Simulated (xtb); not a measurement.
# doublet CH2ClNOSi+, step by step

Aim: a structure relaxation (doublet CH2ClNOSi+, GFN2-xTB), then the harmonic vibrations (doublet CH2ClNOSi+, GFN2-xTB) of CH2ClNOSi. 

The results are computed with xtb 6.7.1.

3 further runs of the same task are left out: 3 set aside as unsound or not needed.

## Step 1: The structure to begin with

The species is CH2ClNOSi+ (7 atoms), meant as a doublet with charge +1. As SMILES of the parent species, `O[Si]1(Cl)C=N1`. The shape comes from a force field and isn't a relaxed structure. This is one conformer, not always the lowest. That shape belongs to the parent species and isn't relaxed for this state. The run starts from this shape.

Bond lengths: O1–Si2 1.624 Å, Si2–Cl3 2.011 Å, Si2–C4 1.738 Å, Si2–N5 1.840 Å, C4–N5 1.317 Å, O1–H6 0.978 Å, C4–H7 1.072 Å. Some angles: O1–Si2–Cl3 105.0°, O1–Si2–C4 128.8°, O1–Si2–N5 98.2°, Cl3–Si2–C4 115.5°, Cl3–Si2–N5 105.2°, C4–Si2–N5 43.1°, Si2–C4–N5 72.6°, Si2–N5–C4 64.3°, Si2–O1–H6 111.4°, Si2–C4–H7 155.7°.

## Step 2: A structure relaxation at GFN2-xTB (run 1)

start.xyz reads:

```xyz
7

O     -0.815100    -0.009400     1.562800
Si     0.395100     0.191300     0.498500
Cl     1.714600    -1.264500     0.928600
C      0.309300     0.653200    -1.175200
N     -0.484300    -0.385000    -1.011900
H     -1.545100    -0.533800     1.178100
H      0.486700     1.280300    -2.026500
```

Run with:

```sh
$ xtb start.xyz --opt vtight -c 1 -u 1 --gfn 2 | tee start.out
```

What it wrote:

```text
* xtb version 6.7.1
   ID    Z sym.   atoms
    1    8 O      1
    2   14 Si     2
    3   17 Cl     3
    4    6 C      4
    5    7 N      5
    6    1 H      6, 7

           -------------------------------------------------
          |                Calculation Setup                |
           -------------------------------------------------

          program call               : xtb start.xyz --opt vtight -c 1 -u 1 --gfn 2
          coordinate file            : start.xyz
          omp threads                :                     1

           -------------------------------------------------
          |                 G F N 2 - x T B                 |
           -------------------------------------------------

      * Hamiltonian:
        H0-scaling (s, p, d)           1.850000    2.230000    2.230000
        zeta-weighting                 0.500000
      * Dispersion:
        s8                             2.700000
        a1                             0.520000
        a2                             5.000000
        s9                             5.000000
      * Repulsion:
        kExp                           1.500000    1.000000
        rExp                           1.000000
      * Coulomb:
        alpha                          2.000000
        third order                    shell-resolved
        anisotropic                    true
        a3                             3.000000
        a5                             4.000000
        cn-shift                       1.200000
        cn-exp                         4.000000
        max-rad                        5.000000

          ...................................................
          :                      SETUP                      :
          :.................................................:
          :  # basis functions                  34          :
          :  # atomic orbitals                  32          :
          :  # shells                           14          :
          :  # electrons                        27          :
          :  max. iterations                   250          :
          :  Hamiltonian                  GFN2-xTB          :
          :  restarted?                      false          :
          :  GBSA solvation                  false          :
          :  PC potential                    false          :
          :  electronic temp.          300.0000000     K    :
          :  accuracy                    1.0000000          :
          :  -> integral cutoff          0.2500000E+02      :
          :  -> integral neglect         0.1000000E-07      :
          :  -> SCF convergence          0.1000000E-05 Eh   :
          :  -> wf. convergence          0.1000000E-03 e    :
          :  Broyden damping             0.4000000          :
          :  net charge                          1          :
          :  unpaired electrons                  1          :
          ...................................................

 iter      E             dE          RMSdq      gap      omega  full diag
   1    -15.9174198 -0.159174E+02  0.778E+00    1.71       0.0  T
   2    -15.9466290 -0.292092E-01  0.558E+00    2.21       1.0  T
   3    -15.9764136 -0.297846E-01  0.373E+00    1.73       1.0  T
[... 13 lines of this table left out ...]
  17    -16.0128244 -0.934571E-08  0.172E-04    1.94     219.9  T

   *** convergence criteria satisfied after 17 iterations ***

         #    Occupation            Energy/Eh            Energy/eV
      -------------------------------------------------------------
         1        2.0000           -1.2581932             -34.2372
       ...           ...                  ...                  ...
         8        2.0000           -0.7389758             -20.1086
         9        2.0000           -0.7133101             -19.4102
        10        2.0000           -0.7013413             -19.0845
[... 8 lines of this table left out ...]
        19                         -0.2784024              -7.5757
       ...                                ...                  ...
        32                          0.6871554              18.6984
      -------------------------------------------------------------
                  HL-Gap            0.0714464 Eh            1.9442 eV
             Fermi-level           -0.6112215 Eh          -16.6322 eV

 SCC (total)                   0 d,  0 h,  0 min,  0.006 sec
 SCC setup                      ...        0 min,  0.000 sec (  1.350%)
 Dispersion                     ...        0 min,  0.000 sec (  0.584%)
 classical contributions        ...        0 min,  0.000 sec (  0.251%)
 integral evaluation            ...        0 min,  0.001 sec ( 14.967%)
 iterations                     ...        0 min,  0.003 sec ( 55.780%)
 molecular gradient             ...        0 min,  0.001 sec ( 25.402%)
 printout                       ...        0 min,  0.000 sec (  1.523%)

[... 3 lines left out ...]
         :: total energy             -15.885546935924 Eh    ::
[... 40 lines left out ...]
          :   grad. convergence          0.2000000E-03 Eh/α :
[... 43 lines left out ...]
 * total energy  :   -15.9226506 Eh     change       -0.3710364E-01 Eh
[... 33 lines left out ...]
 * total energy  :   -15.9415395 Eh     change       -0.4544597E-02 Eh
[... 33 lines left out ...]
 * total energy  :   -15.9469172 Eh     change       -0.2057579E-02 Eh
[... 33 lines left out ...]
 * total energy  :   -15.9489239 Eh     change       -0.8960986E-03 Eh
[... 33 lines left out ...]
 * total energy  :   -15.9499173 Eh     change       -0.3785831E-03 Eh
[... 33 lines left out ...]
 * total energy  :   -15.9504148 Eh     change       -0.2254508E-03 Eh
[... 33 lines left out ...]
 * total energy  :   -15.9506426 Eh     change       -0.8977963E-04 Eh
[... 33 lines left out ...]
 * total energy  :   -15.9507853 Eh     change       -0.7348068E-04 Eh
[... 33 lines left out ...]
 * total energy  :   -15.9509390 Eh     change       -0.6805481E-04 Eh
[... 33 lines left out ...]
 * total energy  :   -15.9510619 Eh     change       -0.4460725E-04 Eh
[... 44 lines left out ...]
 * total energy  :   -15.9530807 Eh     change       -0.1217515E-02 Eh
[... 33 lines left out ...]
 * total energy  :   -15.9638065 Eh     change       -0.5695190E-02 Eh
[... 33 lines left out ...]
 * total energy  :   -15.9808933 Eh     change       -0.1012204E-01 Eh
[... 33 lines left out ...]
 * total energy  :   -15.9793487 Eh     change        0.6583787E-02 Eh
[... 33 lines left out ...]
 * total energy  :   -15.9901688 Eh     change       -0.8264548E-03 Eh
[... 33 lines left out ...]
 * total energy  :   -15.9911435 Eh     change       -0.4103952E-03 Eh
[... 33 lines left out ...]
 * total energy  :   -15.9912591 Eh     change       -0.3871817E-04 Eh
[... 33 lines left out ...]
 * total energy  :   -15.9912923 Eh     change       -0.1441928E-04 Eh
[... 33 lines left out ...]
 * total energy  :   -15.9912979 Eh     change       -0.1764776E-05 Eh
[... 36 lines left out ...]
 * total energy  :   -15.9912988 Eh     change       -0.2346858E-06 Eh
[... 33 lines left out ...]
 * total energy  :   -15.9912992 Eh     change       -0.1883600E-06 Eh
[... 44 lines left out ...]
 * total energy  :   -15.9912993 Eh     change        0.2768168E-07 Eh
[... 20 lines left out ...]
   *** GEOMETRY OPTIMIZATION CONVERGED AFTER 45 ITERATIONS ***
[... 18 lines left out ...]
 final structure:
[... 51 lines left out ...]
          :  -> SCF convergence          0.1000000E-05 Eh   :
[... 11 lines left out ...]
   *** convergence criteria satisfied after 3 iterations ***
[... 16 lines left out ...]
 SCC (total)                   0 d,  0 h,  0 min,  0.003 sec
 SCC setup                      ...        0 min,  0.000 sec (  1.517%)
 Dispersion                     ...        0 min,  0.000 sec (  0.486%)
 classical contributions        ...        0 min,  0.000 sec (  0.171%)
 integral evaluation            ...        0 min,  0.001 sec ( 26.992%)
 iterations                     ...        0 min,  0.001 sec ( 19.662%)
 molecular gradient             ...        0 min,  0.001 sec ( 48.521%)
 printout                       ...        0 min,  0.000 sec (  2.399%)

         :::::::::::::::::::::::::::::::::::::::::::::::::::::
         ::                     SUMMARY                     ::
         :::::::::::::::::::::::::::::::::::::::::::::::::::::
         :: total energy             -15.991299330398 Eh    ::
         :: gradient norm              0.000062468366 Eh/a0 ::
         :: HOMO-LUMO gap              1.026231241175 eV    ::
         ::.................................................::
         :: SCC energy               -16.152335086606 Eh    ::
         :: -> isotropic ES            0.122113825758 Eh    ::
         :: -> anisotropic ES         -0.016257641573 Eh    ::
         :: -> anisotropic XC          0.001658096575 Eh    ::
         :: -> dispersion             -0.004299432999 Eh    ::
         :: repulsion energy           0.161035756208 Eh    ::
         :: add. restraining           0.000000000000 Eh    ::
         :: total charge               1.000000000000 e     ::
         :::::::::::::::::::::::::::::::::::::::::::::::::::::

           -------------------------------------------------
          |                Property Printout                |
           -------------------------------------------------

    * Orbital Energies and Occupations

         #    Occupation            Energy/Eh            Energy/eV
      -------------------------------------------------------------
         1        2.0000           -1.2483582             -33.9696
         2        2.0000           -0.9801674             -26.6717
         3        2.0000           -0.8706605             -23.6919
[... 21 lines of this table left out ...]
        25                         -0.1646054              -4.4791
       ...                                ...                  ...
        32                          0.8124191              22.1070
      -------------------------------------------------------------
                  HL-Gap            0.0377133 Eh            1.0262 eV
             Fermi-level           -0.5379599 Eh          -14.6386 eV

     #   Z          covCN         q      C6AA      α(0)
     1   8 O        1.576    -0.295    18.966     5.877
     2  14 Si       2.414     0.557   173.674    28.738
     3  17 Cl       0.806     0.126    95.393    14.941
     4   6 C        1.852     0.042    30.080     8.860
     5   7 N        1.732    -0.015    22.186     6.969
     6   1 H        0.806     0.397     0.490     1.099
     7   1 H        0.926     0.188     1.160     1.684

 Mol. C6AA /au·bohr⁶  :       1499.306252
 Mol. C8AA /au·bohr⁸  :      61605.072779
 Mol. α(0) /au        :         68.167807

Wiberg/Mayer (AO) data.
largest (>0.10) Wiberg bond orders for each atom

 ---------------------------------------------------------------------------
     #   Z sym  total        # sym  WBO       # sym  WBO       # sym  WBO
 ---------------------------------------------------------------------------
     1   8 O    2.449 --     2 Si   1.486     6 H    0.809
     2  14 Si   4.433 --     1 O    1.486     3 Cl   1.486     5 N    1.229
                             4 C    0.185
     3  17 Cl   1.673 --     2 Si   1.486
     4   6 C    3.420 --     5 N    2.259     7 H    0.920     2 Si   0.185
     5   7 N    3.642 --     4 C    2.259     2 Si   1.229
     6   1 H    0.842 --     1 O    0.809
     7   1 H    0.963 --     4 C    0.920
 ---------------------------------------------------------------------------

Topologies differ in total number of bonds
Writing topology from bond orders to xtbtopo.mol

molecular dipole:
                 x           y           z       tot (Debye)
 q only:        0.034      -0.184       0.244
   full:        0.431      -0.560       0.401       2.066
molecular quadrupole (traceless):
                xx          xy          yy          xz          yz          zz
 q only:        0.559      -2.730      -4.398      -1.595      -4.749       3.839
  q+dip:        1.659      -6.395      -5.875       1.130      -6.906       4.216
   full:        2.000      -5.784      -4.928       1.194      -4.985       2.928

           -------------------------------------------------
          |                Geometry Summary                 |
           -------------------------------------------------

      molecular mass/u    :      107.5711618
   center of mass at/Å    :        0.6193450      -0.5291934       0.5298017
  moments of inertia/u·Å² :        0.9847178E+02   0.2191843E+03   0.3166441E+03
rotational constants/cm⁻¹ :        0.1711925E+00   0.7691076E-01   0.5323842E-01

 * 5 selected distances

     #   Z          #   Z                                           value/Å
     1   8 O        2  14 Si                                      1.5720426
     2  14 Si       3  17 Cl                                      1.9213277 (max)
     2  14 Si       5   7 N                                       1.6797102
     4   6 C        5   7 N                                       1.2045830
     1   8 O        6   1 H                                       0.9617930 (min)

 * 5 distinct bonds (by element types)

   Z      Z             #   av. dist./Å        max./Å        min./Å
   6 C    7 N           1     1.2045830     1.2045830     1.2045830
   1 H    8 O           1     0.9617930     0.9617930     0.9617930
   7 N   14 Si          1     1.6797102     1.6797102     1.6797102
   8 O   14 Si          1     1.5720426     1.5720426     1.5720426
  14 Si  17 Cl          1     1.9213277     1.9213277     1.9213277

optimized geometry written to: xtbopt.xyz

           -------------------------------------------------
          | TOTAL ENERGY              -15.991299330398 Eh   |
          | GRADIENT NORM               0.000062468366 Eh/α |
          | HOMO-LUMO GAP               1.026231241175 eV   |
           -------------------------------------------------

------------------------------------------------------------------------
------------------------------------------------------------------------
 total:
 * wall-time:     0 d,  0 h,  0 min,  0.189 sec
 *  cpu-time:     0 d,  0 h,  0 min,  0.186 sec
 * ratio c/w:     0.988 speedup
 SCF:
 * wall-time:     0 d,  0 h,  0 min,  0.006 sec
 *  cpu-time:     0 d,  0 h,  0 min,  0.006 sec
 * ratio c/w:     1.000 speedup
 ANC optimizer:
 * wall-time:     0 d,  0 h,  0 min,  0.176 sec
 *  cpu-time:     0 d,  0 h,  0 min,  0.173 sec
 * ratio c/w:     0.987 speedup
```

Standard error:

```text
normal termination of xtb
```

Wall time 0.21 s (1 thread of Intel Xeon Platinum 8488C (Sapphire Rapids), shared host).

Step by step:

| step | energy from the first frame kept (eV) |
| --- | --- |
| 0 | 0.0000 |
| 2 | -1.4000 |
| 4 | -1.6140 |
| 6 | -1.7002 |
| 8 | -1.7413 |
| 10 | -1.7590 |
| 12 | -1.7689 |
| 14 | -1.7732 |
| 16 | -1.7776 |
| 18 | -1.7815 |
| 20 | -1.8046 |
| 22 | -1.9746 |
| 24 | -2.3191 |
| 26 | -2.7316 |
| 28 | -2.8244 |
| 30 | -2.8623 |
| 32 | -2.8755 |
| 34 | -2.8771 |
| 36 | -2.8776 |
| 38 | -2.8776 |
| 40 | -2.8777 |
| 42 | -2.8777 |
| 44 | -2.8777 |

After the run. Bond lengths: O1–Si2 1.572 Å, Si2–Cl3 1.921 Å, Si2–N5 1.680 Å, C4–N5 1.205 Å, O1–H6 0.962 Å, C4–H7 1.073 Å. Angles: O1–Si2–Cl3 120.4°, O1–Si2–N5 115.3°, Cl3–Si2–N5 124.1°, Si2–N5–C4 165.8°, Si2–O1–H6 135.3°, N5–C4–H7 136.8°.

## Step 3: Cation: the harmonic vibrations at GFN2-xTB (run 2)

.CHRG reads:

```
1
```

.UHF reads:

```
1
```

geom.xyz reads:

```xyz
7

O     -0.95429500    -0.53479000     1.58448600
Si     0.34662300    -0.50311700     0.70248500
Cl     1.90122200    -1.50301600     1.22681500
C      0.29873400     1.11463600    -1.65900200
N      0.20833000     0.33005100    -0.74945600
H     -1.81044100    -0.09746200     1.55610900
H      0.07102600     1.12579900    -2.70703800
```

Run with:

```sh
$ xtb geom.xyz --hess | tee run.log
```

What it wrote, cut to the lines that bear on the results:

```text
* xtb version 6.7.1
[...]
          :  # basis functions                  34          :
[...]
          :  # electrons                        27          :
[...]
          :  Hamiltonian                  GFN2-xTB          :
[...]
          :  net charge                          1          :
          :  unpaired electrons                  1          :
[...]
   *** convergence criteria satisfied after 16 iterations ***
[...]
         ::                     SUMMARY                     ::
         :::::::::::::::::::::::::::::::::::::::::::::::::::::
         :: total energy             -15.991299330222 Eh    ::
         :: gradient norm              0.000061434916 Eh/a0 ::
         :: HOMO-LUMO gap              1.026234842990 eV    ::
         ::.................................................::
         :: SCC energy               -16.152335038762 Eh    ::
         :: -> isotropic ES            0.122111090059 Eh    ::
         :: -> anisotropic ES         -0.016257782924 Eh    ::
         :: -> anisotropic XC          0.001658511347 Eh    ::
         :: -> dispersion             -0.004299427338 Eh    ::
         :: repulsion energy           0.161035708540 Eh    ::
         :: add. restraining           0.000000000000 Eh    ::
         :: total charge               1.000000000000 e     ::
         :::::::::::::::::::::::::::::::::::::::::::::::::::::
[...]
        14        1.0000           -0.5136359             -13.9767 (HOMO)
        15                         -0.4759225             -12.9505 (LUMO)
[...]
     #   Z          covCN         q      C6AA      α(0)
     1   8 O        1.576    -0.295    18.966     5.877
     2  14 Si       2.414     0.557   173.674    28.738
     3  17 Cl       0.806     0.126    95.393    14.941
     4   6 C        1.852     0.042    30.080     8.860
     5   7 N        1.732    -0.015    22.186     6.969
     6   1 H        0.806     0.397     0.490     1.099
     7   1 H        0.926     0.188     1.160     1.684
[...]
molecular dipole:
                 x           y           z       tot (Debye)
 q only:        0.034      -0.184       0.244
   full:        0.431      -0.560       0.401       2.066
molecular quadrupole (traceless):
[...]
          | TOTAL ENERGY              -15.991299330396 Eh   |
          | TOTAL ENTHALPY            -15.951117390426 Eh   |
          | TOTAL FREE ENERGY         -15.990144666282 Eh   |
          | GRADIENT NORM               0.000062054764 Eh/α |
[...]
```

Standard error:

```text
normal termination of xtb
```

It also wrote vibspectrum:

```text
$vibrational spectrum
#  mode     symmetry     wave number   IR intensity    selection rules
#                         cm**(-1)      (km*mol⁻¹)        IR
     1                      -0.00         0.00000          -
     2                      -0.00         0.00000          -
     3                      -0.00         0.00000          -
     4                       0.00         0.00000          -
     5                       0.00         0.00000          -
     6                       0.00         0.00000          -
     7        a            110.80         1.36759         YES
     8        a            165.58        25.37151         YES
     9        a            183.45         5.96167         YES
    10        a            208.14         1.04738         YES
    11        a            274.97        60.51275         YES
    12        a            313.06       179.24182         YES
    13        a            520.61        72.49417         YES
    14        a            576.10        27.59065         YES
    15        a            632.25       324.73601         YES
    16        a            711.45       113.67544         YES
    17        a            886.17       221.05667         YES
    18        a           1096.09       192.30613         YES
    19        a           1938.75         1.28697         YES
    20        a           3080.40        52.92482         YES
    21        a           3508.94       211.97371         YES
$end
```

It took 0.18 s on 1 thread of Intel Xeon Platinum 8488C (Sapphire Rapids), shared host.

## Step 4: Results

```
                                       quantity          value
       run 1, GFN2-xTB: total energy at the end   -15.99130 Eh
   run 1, GFN2-xTB: HOMO energy (partly filled)      -13.98 eV
                   run 1, GFN2-xTB: LUMO energy      -12.95 eV
             run 1, GFN2-xTB: dispersion energy  -11.29 kJ/mol
run 1, GFN2-xTB: mean polarisability (D4 model)     68.2 bohr³
                           cation: total energy   -15.99130 Eh
            cation: HOMO energy (partly filled)      -13.98 eV
                            cation: LUMO energy      -12.95 eV
                      cation: dispersion energy  -11.29 kJ/mol
         cation: mean polarisability (D4 model)     68.2 bohr³
             cation: lowest harmonic wavenumber       111 cm⁻¹
            cation: highest harmonic wavenumber      3509 cm⁻¹
                      cation: zero-point energy    85.0 kJ/mol
```

The optimisation (run 1, GFN2-xTB) took 45 steps and changed the energy by -2.878 eV. Bonds broke or formed on the way. All 15 modes (cation) are real, so the shape is a minimum at this level.
